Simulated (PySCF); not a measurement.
# CoBr₆ (-2): ligand-field states, part 3 of 3

PySCF 2.14.0. Atoms count from 0. The steps go on from the part before.

## 8. Ligand-field states: state-averaged CASSCF (polar angle and twist at [49.1, 0]°) in water

The job: settings as JSON, then the geometry in Å.

```
{"job": {"kind": "lf", "basis": {"metal": "x2c-TZVPall", "ligand": "x2c-SVPall"}, "nevpt": true, "solvent": "water", "reuse": true}, "charge": -2, "metal": "Co", "open_shell": "d5"}
Co     0.000000     0.000000     0.000000
Br     1.806490     0.000000     1.564831
Br    -0.903245     1.564466     1.564831
Br    -0.903245    -1.564466     1.564831
Br     1.806490     0.000000    -1.564831
Br    -0.903245     1.564466    -1.564831
Br    -0.903245    -1.564466    -1.564831
```

With the program's defaults for keys left out, this is: state-averaged CASSCF of the metal d shell, SC-NEVPT2 on the averaged canonical orbitals, state-interaction spin-orbit coupling.

Standard output:

```text
basis functions 240, electrons 239, active (5e, 5o)
start from the orbitals of the previous structure
stage 1: DIIS on the effective Fock matrix, level shift 0.30
cycle   1  E = -17010.2386792016  dE = -1.701e+04  max|g| = 4.128e+00
cycle   2  E = -17014.9147140192  dE = -4.676e+00  max|g| = 5.794e-01
cycle   3  E = -17015.1943252483  dE = -2.796e-01  max|g| = 8.104e-01
cycle   4  E = -17015.1497356337  dE =  4.459e-02  max|g| = 1.853e-01
cycle   5  E = -17015.1891247779  dE = -3.939e-02  max|g| = 1.541e-01
cycle   6  E = -17014.9601004420  dE =  2.290e-01  max|g| = 4.398e-01
cycle   7  E = -17015.1850820075  dE = -2.250e-01  max|g| = 9.073e-02
cycle   8  E = -17014.9841382292  dE =  2.009e-01  max|g| = 4.274e-01
cycle   9  E = -17015.1707049990  dE = -1.866e-01  max|g| = 1.352e-01
cycle  10  E = -17014.9887769779  dE =  1.819e-01  max|g| = 4.106e-01
cycle  11  E = -17015.1717246319  dE = -1.829e-01  max|g| = 1.401e-01
cycle  12  E = -17014.9904567674  dE =  1.813e-01  max|g| = 4.023e-01
cycle  13  E = -17015.1655371908  dE = -1.751e-01  max|g| = 1.476e-01
cycle  14  E = -17015.0848513498  dE =  8.069e-02  max|g| = 2.905e-01
cycle  15  E = -17015.0594696058  dE =  2.538e-02  max|g| = 3.427e-01
stage 2: quasi-Newton rotations from the point of smallest gradient
cycle  17  E = -17015.3171876097  dE = -1.321e-01  max|g| = 2.524e-01
cycle  18  E = -17015.4432542174  dE = -1.261e-01  max|g| = 3.369e-01
cycle  20  E = -17015.5253832265  dE = -8.213e-02  max|g| = 2.703e-01
cycle  21  E = -17015.7220826788  dE = -1.967e-01  max|g| = 1.183e-01
cycle  23  E = -17015.7859372153  dE = -6.385e-02  max|g| = 2.085e-01
cycle  24  E = -17015.8134680004  dE = -2.753e-02  max|g| = 1.322e-01
cycle  25  E = -17015.8334689171  dE = -2.000e-02  max|g| = 7.128e-02
cycle  26  E = -17015.8358845615  dE = -2.416e-03  max|g| = 8.343e-02
cycle  27  E = -17015.8398579869  dE = -3.973e-03  max|g| = 4.331e-03
cycle  28  E = -17015.8400102593  dE = -1.523e-04  max|g| = 3.048e-03
cycle  29  E = -17015.8401155663  dE = -1.053e-04  max|g| = 2.025e-03
cycle  30  E = -17015.8401782310  dE = -6.266e-05  max|g| = 1.319e-03
cycle  31  E = -17015.8401948410  dE = -1.661e-05  max|g| = 7.075e-04
cycle  32  E = -17015.8401984110  dE = -3.570e-06  max|g| = 2.343e-04
cycle  33  E = -17015.8401987470  dE = -3.360e-07  max|g| = 8.838e-05
cycle  34  E = -17015.8401987979  dE = -5.087e-08  max|g| = 3.546e-05
cycle  35  E = -17015.8401988077  dE = -9.779e-09  max|g| = 1.641e-05
cycle  36  E = -17015.8401988101  dE = -2.412e-09  max|g| = 1.034e-05
cycle  37  E = -17015.8401988105  dE = -3.929e-10  max|g| = 4.055e-06
converged average energy = -17015.8401988105

 mult deg   label        CASSCF/cm-1   NEVPT2/cm-1
   2   2   2E'                 0.0           0.0
   2   1   2A1'             -817.2     2797890.2
   2   2   2E'            -67835.6     3609400.0
   4   2   4E''           -89172.2     3644666.8
   2   2   2E''           -79975.7     3659651.5
   2   2   2E''           -74829.4     3660942.3
   4   2   4E''           -99302.5     3663746.5
   2   1   2A2''          -75222.7     3665896.1
   4   1   4A1''          -98735.0     3666045.7
   4   1   4A2''         -100135.1     3667094.8
   2   1   2A1''          -74555.1     3667322.1
   2   2   2E''           -81567.2     3669432.7
   2   1   2A1''          -84106.6     3669455.6
   2   1   2A2''          -82939.9     3670776.4
   2   2   2E''           -89666.3     3671350.2
   2   2   2E''           -80931.9     3671401.1
   2   1   2A2''          -89852.3     3671898.1
   2   1   2A1''          -91514.2     3672226.6
   6   1   6A1'          -117497.6     3680268.9
   2   1   2A1'           -55997.7     3686362.7
   2   1   2A1'           -74891.2     3686661.8
   4   2   4E'            -98447.3     3691270.7
   4   1   4A1'           -99165.0     3691866.2
   2   2   2E''           -40358.3     3692707.5
   4   1   4A2'           -91491.5     3696614.3
   2   1   2A1'           -90423.1     3696948.7
   2   1   2A1'           -71258.6     3697796.7
   2   1   2A2''          -41572.6     3698003.1
   2   1   2A1''          -41519.5     3698158.5
   4   2   4E'            -94522.9     3698332.9
   2   1   2A1'           -80040.8     3698522.9
   4   1   4A2''          -65350.2     3699446.0
   4   1   4A1''          -65365.6     3700753.6
   4   1   4A2'           -86077.0     3701259.2
   2   1   2A1''          -59123.1     3701358.8
   4   2   4E'            -87739.5     3701776.2
   4   2   4E''           -66864.0     3701841.4
   2   1   2A1'           -85564.2     3702410.0
   4   1   4F             -57314.9     3702529.9
   4   1   4F             -57324.0     3702545.6
   2   1   2A2'           -86273.6     3703066.8
   2   2   2E'            -77268.1     3703111.5
   2   1   2A2'           -73853.0     3703362.2
   2   2   2E''           -59059.6     3703445.2
   2   2   2E''           -49726.7     3703857.6
   2   2   2E'            -45816.0     3704114.1
   4   1   4A1'           -87716.1     3704280.2
   2   2   2E'            -87282.3     3704454.9
   2   2   2E''           -55678.1     3704606.7
   2   2   2E'            -83246.0     3704678.4
   2   1   2A2''          -56673.8     3705753.0
   2   2   2E'            -79395.6     3706267.4
   2   2   2E'            -74230.2     3706639.1
   2   2   2E''           -46282.4     3707506.5
   2   1   2A2'           -80557.5     3708459.6
   2   2   2E''           -47819.1     3708854.4
   2   1   2A1''          -52095.3     3708876.9
   2   2   2E'            -77663.2     3709030.7
   2   2   2E'            -76719.8     3709315.0
   2   1   2A2''          -50819.7     3709621.8

spin-orbit levels / cm-1
      0.00  x2  2E' 1.00
    493.16  x2  2E' 1.00
2798136.66  x2  2A1' 1.00
3609446.63  x2  2E' 1.00
3609839.51  x2  2E' 1.00
3644745.51  x2  4E'' 1.00
3644848.38  x2  4E'' 1.00
3644958.09  x2  4E'' 1.00
3645073.99  x2  4E'' 1.00
3659813.47  x2  2E'' 1.00
3659964.02  x2  2E'' 1.00
3661042.03  x2  2E'' 1.00
3661325.02  x2  2E'' 1.00
3663575.35  x2  4E'' 1.00
3663849.34  x2  4E'' 1.00
3664123.85  x2  4E'' 1.00
3664398.37  x2  4E'' 1.00
3666078.43  x2  2A2'' 0.80 4A1'' 0.19
3666286.66  x2  4A1'' 1.00
3666310.30  x2  4A1'' 0.80 2A2'' 0.19
3667282.33  x2  4A2'' 0.91 2A1'' 0.08
3667340.71  x2  4A2'' 1.00
3667585.05  x2  2A1'' 0.91 4A2'' 0.08
3669471.33  x2  2E'' 1.00
3669707.02  x2  2A1'' 0.98
3669885.31  x2  2E'' 1.00
3671053.22  x2  2A2'' 0.98
3671347.20  x2  2E'' 0.69 2E'' 0.30
3671607.90  x2  2E'' 0.69 2E'' 0.31
3671643.00  x2  2E'' 0.51 2E'' 0.49
```

Wall time 92 s (1 thread of Arm Neoverse V1, shared host); peak memory 0.79 GiB.

Warnings kept with the result: an active orbital is not mainly the metal shell.

An active orbital is only 46 % metal, under the run's own bar for a metal shell, so levels, ζ, ground spin and magnetism of this run may not be those of the metal's shell and are not read here.

## 9. What came out

The summary covers parts 1 to 3.

```
           quantity                          value
ligand-field states  no level gives a usable value
```

**Reading.** Steps 2, 3, 4, 5, 6, 7, 8 are set aside: its active space failed the test for the metal's shell.
